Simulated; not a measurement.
# Sr³⁺ in [Ar] 3d10 4s2 4p5: an all-electron calculation

Aim: the levels, the sizes of the orbitals and the parts of the energy of the strontium ion Sr3+.

The numbers are computed with a radial shooting solver on a logarithmic mesh, Libxc functionals (scalar-relativistic Kohn-Sham, BLYP, spin-polarised, spherical densities, point nucleus; open shells are filled with parallel spins first), except any that are marked as measured or tabulated.

**1. Starting point**

| Quantity | Value |
| --- | --- |
| element | strontium (Z = 38) |
| charge | +3 |
| electrons | 35 |
| configuration | [Ar] 3d10 4s2 4p5 |

The outer shells:

Sr³⁺
```
[Ar] core
3d [↑↓][↑↓][↑↓][↑↓][↑↓]
4s [↑↓]
4p [↑↓][↑↓][↑ ]
```

In the logs a row gives level, spin channel, occupation and eigenvalue; Etot, Ekin, Encl (electron-nucleus), Eh (Hartree) and Exc are energies, all in hartree; err is the last residual, it the number of iterations.

**2. The run**

The run's settings:

```text
Z 38
configuration [Ar] 3d10 4s2 4p5 5s0 4d0
relativity scalar-relativistic
functional b88,lyp
spin polarised
nucleus point
c 137.035999084
```

The log of the run:

```text
1s      1   1.0000        -586.94962998
2s      1   1.0000         -80.44248203
2p      1   3.0000         -71.61527921
3s      1   1.0000         -13.36671515
3p      1   3.0000         -10.51862037
3d      1   5.0000          -5.81340524
4s      1   1.0000          -2.54900553
4p      1   3.0000          -1.85488724
5s      1   0.0000          -0.82496126
4d      1   0.0000          -0.91527992
1s      2   1.0000        -586.94530368
2s      2   1.0000         -80.43994102
2p      2   3.0000         -71.61115328
3s      2   1.0000         -13.36148500
3p      2   3.0000         -10.51277945
3d      2   5.0000          -5.80681229
4s      2   1.0000          -2.51003784
4p      2   2.0000          -1.81680413
5s      2   0.0000          -0.81676548
4d      2   0.0000          -0.88812065
Etot -3177.7798081271994
Ekin 3259.001139315466
Encl -7614.550944401095
Eh 1282.354951196211
Exc -104.58495423778082
err 6.429372350917617e-09
it 14
```

**3. Orbitals and density**

Sizes of the orbitals, from the radial functions (bohr):

```
  level  occupation  energy (eV)      <r>  outermost maximum (interpolated)  90 % within  nodes
  1s up           1     -15971.7  0.03916                            0.0255       0.0701      0
1s down           1     -15971.6  0.03916                            0.0255       0.0701      0
  2s up           1      -2189.0   0.1725                             0.145        0.267      1
2s down           1      -2188.9   0.1725                             0.145        0.267      1
  2p up           3      -1948.8   0.1504                             0.116        0.245      0
2p down           3      -1948.6   0.1504                             0.116        0.245      0
  3s up           1      -363.73   0.4921                             0.436        0.730      2
3s down           1      -363.58   0.4920                             0.436        0.730      2
  3p up           3      -286.23   0.4984                             0.431        0.757      1
3p down           3      -286.07   0.4983                             0.431        0.757      1
  3d up           5      -158.19   0.4978                             0.376        0.807      0
3d down           5      -158.01   0.4974                             0.376        0.806      0
  4s up           1      -69.362    1.323                              1.18         1.93      3
4s down           1      -68.302    1.324                              1.18         1.93      3
  4p up           3      -50.474    1.491                              1.30         2.21      2
4p down           2      -49.438    1.497                              1.30         2.22      2
  4d up           0      -24.906    2.089                              1.72         3.20      1
4d down           0      -24.167    2.128                              1.75         3.27      1
  5s up           0      -22.448    3.124                              2.92         4.43      4
5s down           0      -22.225    3.147                              2.95         4.46      4
```

Radial density 4πr²ρ:

```
r (bohr)  4πr²ρ (e/bohr)
 0.00132          0.9773
 0.00199           2.034
 0.00299           4.128
 0.00453           8.163
 0.00682           15.03
  0.0103           25.37
  0.0154           37.67
  0.0234           46.66
  0.0351           45.67
  0.0529           39.78
  0.0795           46.01
   0.120           57.58
   0.181           44.11
   0.272           33.92
   0.410           41.32
   0.621           22.79
   0.934           8.251
    1.40           6.111
    2.11           1.848
    3.20          0.1132
```

Slater integrals of the outer shells (eV):

```
integral  shells   value
      F0  4p, 4p  16.429
      F2  4p, 4p   8.682
      F0  4p, 4s  17.358
      G1  4p, 4s  11.736
      F0  4p, 3d  21.266
      F2  4p, 3d   4.758
      G1  4p, 3d   1.569
      G3  4p, 3d   1.486
      F0  4p, 4d  13.486
      F2  4p, 4d   6.494
```

X-ray form factor f at sin θ/λ (1/Å): 0.05: 34.60, 0.15: 31.79, 0.25: 27.81, 0.4: 22.56, 0.6: 17.68, 1: 10.80, 1.5: 6.77.

**4. Summary of results**

```
                        quantity                     value
                    total energy       -3177.77981 hartree
exchange-correlation share of it                    3.29 %
                            −T/E                    1.0256
          highest occupied level       4p down, -49.438 eV
    most extended occupied level  4p down, <r> = 1.50 bohr
 radius at density 0.001 e/bohr³                 3.16 bohr
    maxima of the radial density                         3
         ionisation energy, NIST     56.280 (semi-emp.) eV
```

What this shows: The radial density shows 3 maxima for 4 occupied principal shells; where shells overlap, one shows as a shoulder or not at all. −T/E is 1.026: with relativity the kinetic term as defined here no longer equals −E. The top level binds by 49.438 eV, 88 % of the NIST ionisation energy of 56.280 eV; the potential of a semilocal functional falls off too fast, so its top eigenvalue is too shallow. Open shells are spherical and high-spin; term and fine-structure splittings are not resolved.

Run time: the run behind this took 0.13 s of wall time on one thread (processor not recorded).
